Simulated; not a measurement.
**Monolayer PtIBr (1T type, a generated structure): simulated STM**

The task: relax monolayer PtIBr (1T type, a generated structure) and compute the vacuum tail of its states by energy, as an STM tip samples it.

Method: DFT PBE+D3(BJ), scalar-relativistic, plane waves, PAW.

## (1) The starting structure

The structure is trigonal, space group P3m1 (No. 156). The conventional cell has a = 3.620 Å, b = 3.620 Å, c = 23.071 Å, α = 90.00°, β = 90.00°, γ = 120.00°. Pt (site symmetry 3m) has 3 Br at 2.59 Å and 3 I at 2.59 Å as nearest neighbours. Br (site symmetry 3m) has 3 Pt at 2.59 Å as nearest neighbours. I (site symmetry 3m) has 3 Pt at 2.59 Å as nearest neighbours.

As a file:

```cif
data_structure
_symmetry_space_group_name_H-M 'P 1'
_symmetry_Int_Tables_number 1
_cell_length_a 3.6203
_cell_length_b 3.6203
_cell_length_c 23.0706
_cell_angle_alpha 90.000
_cell_angle_beta 90.000
_cell_angle_gamma 120.000
_cell_volume 261.87
loop_
_atom_site_label
_atom_site_type_symbol
_atom_site_fract_x
_atom_site_fract_y
_atom_site_fract_z
_atom_site_occupancy
Pt1 Pt 0.00000 0.00000 0.50000 1
Br1 Br 0.33333 0.66667 0.56655 1
I1 I 0.66667 0.33333 0.43345 1
```

Free-standing sheet.

## (2) Relaxing the sheet and its cell in the plane

Contents of input.yaml:

```yaml
crystal:
  lattice:
    - [3.62031456, 0.0, 0.0]
    - [-1.81015728, 3.13528438, 0.0]
    - [0.0, 0.0, 23.0706098581]
  atoms:
    - { symbol: Pt, position: [0.0, 0.0, 0.5] }
    - { symbol: Br, position: [0.33333333, 0.66666667, 0.566548086] }
    - { symbol: I, position: [0.66666667, 0.33333333, 0.433451914] }
basis:
  ecutwfc: 420.0
  fft_grid_basis: typed
kpoints:
  mp_grid: { grid: [12, 12, 1] }
hamiltonian:
  xc: pbe
  dispersion: d3bj
  pseudopotentials: { kind: paw }
scf:
  occupations: { method: gaussian, width: 0.05 }
output:
  forces: true
  eigenvalues: true
  stress: true
efield:
  axis: 3
  dipole_correction: true
  ramp_width: 0.04
relax:
  adjacent_minimum: "off"
  f_tol: 0.02
  max_steps: 60
  cell: { fix: [c, alpha, beta], stress_tol: 0.05 }
```

The run is started by

```
> dft run input.yaml --threads 1 --pin off --max-ram 2211MiB --backend cpu --events-out ev --progress --plain --runs-dir out
```

The log of the run, shortened:

```text
Warning: RAYON_NUM_THREADS=1 ignored (pool sized by the plan → 1); use --threads N
[...]
Pseudopotentials: kind: paw
Pseudopotential: Pt, paw, valence charge 18, recommended cutoff 420 eV (normal), Pt.paw
Pseudopotential: Br, paw, valence charge 7, recommended cutoff 420 eV (normal), Br.paw
Pseudopotential: I, paw, valence charge 17, recommended cutoff 420 eV (normal), I.paw
Functional definition: PBE
[...]
Crystal: 3 atoms, lattice volume = 261.868 Å³
Basis set: ecut = 420 eV, 5021 PW (Γ), exchange–correlation on 50×50×320 points (8 copies of the dense FFT grid, shifted against one another)
Bands: 26, of which v1, the nominal top of the filled ones, is band 21 counted from 1 (20 counted from 0)
Symmetry: 6 space group operations
Space group: P3m1 (ITA 156), of the structure as read, at distance tolerance 6.4e-5 Å
k-points: 19 of 144 (time reversal used)
[...]
SCF iter   1: F=—  HF=-22819.140644 eV  |F-HF|=—  |Δ(HF+E_count)|=         —  Δρ=2.40e-3  dr2=5.08e-2  ethr=1.77e-3  p=-0.072 e·Å  D=-5.00e-2 V/Å  ΔV_dip=1.15 eV  dr2_dipole=1.32e-2  V_vac-E_F(+/−)=4.72/3.57 eV  ⟨swp⟩=13.1  Hψ=3333  notcnv=0
[...]
relax step   1: F+E_penalty+E_count = -22819.13611073 eV  Δ(F+E_penalty+E_count) = +0.000e0 eV  max|allowed force component| = 2.141e0 eV/Å  Δτ_max = 0.0000 Å  P = +3.605 GPa  Ω = 261.868 Å³  fix = [c, alpha, beta]  reactions: c +2.903 GPa  (13 SCF iters, dr2 threshold 1.00e-7 eV, accepted)
[...]
Free energy (F): -22819.590995 eV
[...]
E sigma→0 (E₀):  -22819.586022 eV
Entropy (-TS):   -0.009946 eV (-3.315 meV/atom)
Fermi energy:    -0.770561 eV
Dipole field:    D = -0.028050 V/Å  (p = -0.047293 e·Å, saw-weighted, corrected)
Work function:   Φ+ = 4.9064 eV   Φ− = 4.2592 eV
Levels:          The Fermi level and band energies are counted from a zero that moves with the ramp; work functions are not
[...]
--- Forces (eV/Å), atoms counted from 1 ---
  atom   1  Pt     0.00000000    -0.00000000    -0.00552532
  atom   2  Br     0.00000000     0.00000000    -0.00762985
  atom   3  I      0.00000000     0.00000000     0.01315618
[...]
--- Stress (GPa, compression-positive) ---
        0.011203       0.000000      -0.000000
        0.000000       0.011203      -0.000000
       -0.000000      -0.000000      -0.018327
  P = ⅓ Tr σ = 0.0014 GPa (0.014 kbar)
--- Band table (eV; the first three rows and the last of 19) ---
[... band rows left out ...]
[...]
--- Relaxed structure (5 steps of the walk, 5 accepted, 1 SCFs on fresh bases) ---
  F+E_penalty+E_count = -22819.59099526 eV   max|allowed force component| = 1.316e-2 eV/Å   (the final SCF, on the basis selected at the relaxed cell)
  cell:  # Å, volume = 305.0874 Å³
    - [3.907664408805838, 2.9062173066206826e-34, -3.9273031365992336e-82]
    - [-1.953832204402919, 3.384136647490156, 2.914682549551826e-80]
    - [-2.5026907728006e-81, 2.1302845129155293e-79, 23.0706098581]
  atoms:
    - { symbol: Pt, position: [2.82368910530768e-18, 7.06417398896974e-34, 0.5023946670076791] }
    - { symbol: Br, position: [0.33333333333333326, 0.6666666666666665, 0.5639593920237291] }
    - { symbol: I, position: [0.6666666666666665, 0.33333333333333326, 0.43364594096859155] }
```

Wall time 3.6 min (1 thread of Arm Neoverse N1, shared host); peak memory 0.52 GiB.

Relaxation path:

| step | energy from step 1 (eV/cell) | largest force component (eV/Å) |
| --- | --- | --- |
| 1 | 0.0000 | 2.1410 |
| 2 | -0.3106 | 0.7362 |
| 3 | -0.4379 | 0.1768 |
| 4 | -0.4519 | 0.0178 |
| 5 | -0.4524 | 0.0128 |
| 6 | -0.4549 | 0.0132 |

Step 1 is the start. Step 6 repeats the geometry before it on a plane-wave basis chosen anew for that cell, so its energy need not be comparable with the rows above.

|  | before | after | change |
| --- | --- | --- | --- |
| a (Å) | 3.620 | 3.908 | +7.9 % |
| b (Å) | 3.620 | 3.908 | +7.9 % |
| γ (°) | 120.00 | 120.00 | +0.0 % |
| thickness between outer atoms (Å) | 3.071 | 3.006 | -2.1 % |

A dipole layer in the vacuum cancels the field that periodic copies would set up if the slab's two faces differ.

From the log: work function 4.91 eV (top face), 4.26 eV (bottom face); dipole along +c -0.047 e·Å per cell.

## (3) The cell for the images

Clean surface before relaxation. Layers, bottom to top:

| plane | atoms per cell | height over the lowest (Å) |
| --- | --- | --- |
| 1 | I | 0.00 |
| 2 | Pt | 1.59 |
| 3 | Br | 3.01 |

## (4) Relaxing the atoms

Contents of input.yaml:

```yaml
crystal:
  lattice:
    - [3.9076644088, 0.0, 0.0]
    - [-1.9538322044, 3.3841366475, 0.0]
    - [0.0, 0.0, 23.0064107886]
  atoms:
    - { symbol: Pt, position: [0.0, 0.0, 0.5036020239] }
    - { symbol: Br, position: [0.3333333333, 0.6666666667, 0.5653385445] }
    - { symbol: I, position: [0.6666666667, 0.3333333333, 0.4346614555] }
basis:
  ecutwfc: 420.0
  fft_grid_basis: typed
kpoints:
  mp_grid: { grid: [9, 9, 1] }
hamiltonian:
  xc: pbe
  dispersion: d3bj
  pseudopotentials: { kind: paw }
scf:
  occupations: { method: gaussian, width: 0.05 }
output:
  forces: true
  eigenvalues: true
efield:
  axis: 3
  dipole_correction: true
  ramp_width: 0.04
relax:
  adjacent_minimum: "off"
  f_tol: 0.04
  max_steps: 40
```

The run is started by

```
> dft run input.yaml --threads 1 --pin off --max-ram 2211MiB --backend cpu --events-out ev --progress --plain --runs-dir out
```

The log of the run, shortened:

```text
Warning: RAYON_NUM_THREADS=1 ignored (pool sized by the plan → 1); use --threads N
[...]
[... 5 set-up lines as earlier in the session ...]
[...]
Crystal: 3 atoms, lattice volume = 304.238 Å³
Basis set: ecut = 420 eV, 5993 PW (Γ), exchange–correlation on 54×54×320 points (8 copies of the dense FFT grid, shifted against one another)
Bands: 26, of which v1, the nominal top of the filled ones, is band 21 counted from 1 (20 counted from 0)
[... 1 set-up line as earlier in the session ...]
Space group: P3m1 (ITA 156), of the structure as read, at distance tolerance 6.7e-5 Å
k-points: 12 of 81 (time reversal used)
[...]
E sigma→0 (E₀):  -22819.586686 eV
Entropy (-TS):   -0.005699 eV (-1.900 meV/atom)
Fermi energy:    -0.795542 eV
Dipole field:    D = -0.028220 V/Å  (p = -0.047447 e·Å, saw-weighted, corrected)
Work function:   Φ+ = 4.9419 eV   Φ− = 4.2927 eV
Levels:          The Fermi level and band energies are counted from a zero that moves with the ramp; work functions are not
[...]
--- Forces (eV/Å), atoms counted from 1 ---
  atom   1  Pt     0.00000000    -0.00000000     0.01665931
  atom   2  Br    -0.00000000     0.00000000    -0.00158304
  atom   3  I      0.00000000    -0.00000000    -0.01508392
[...]
--- Band table (eV; the first three rows and the last of 12) ---
[... band rows left out ...]
[...]
--- Relaxed structure (2 steps of the walk, 2 accepted, 0 SCFs on fresh bases) ---
  F+E_penalty+E_count = -22819.58953531 eV   max|allowed force component| = 1.666e-2 eV/Å
  atoms:
    - { symbol: Pt, position: [0.0, 0.0, 0.5036020239000001] }
    - { symbol: Br, position: [0.3333333333333333, 0.6666666666666666, 0.5653385445] }
    - { symbol: I, position: [0.6666666666666666, 0.3333333333333333, 0.4346614555000001] }
```

Wall time 40 s (1 thread of Arm Neoverse N1, shared host); peak memory 0.47 GiB.

The steps of the relaxation:

```csv
step,E - E(step 1) (eV/cell),largest force component (eV/Å)
1,0.0000,0.0158
2,0.0000,0.0167
```

Step 1 is the start.

From the log: work function 4.94 eV (top face), 4.29 eV (bottom face); dipole along +c -0.047 e·Å per cell.

(Part 1 of 2 ends here.)
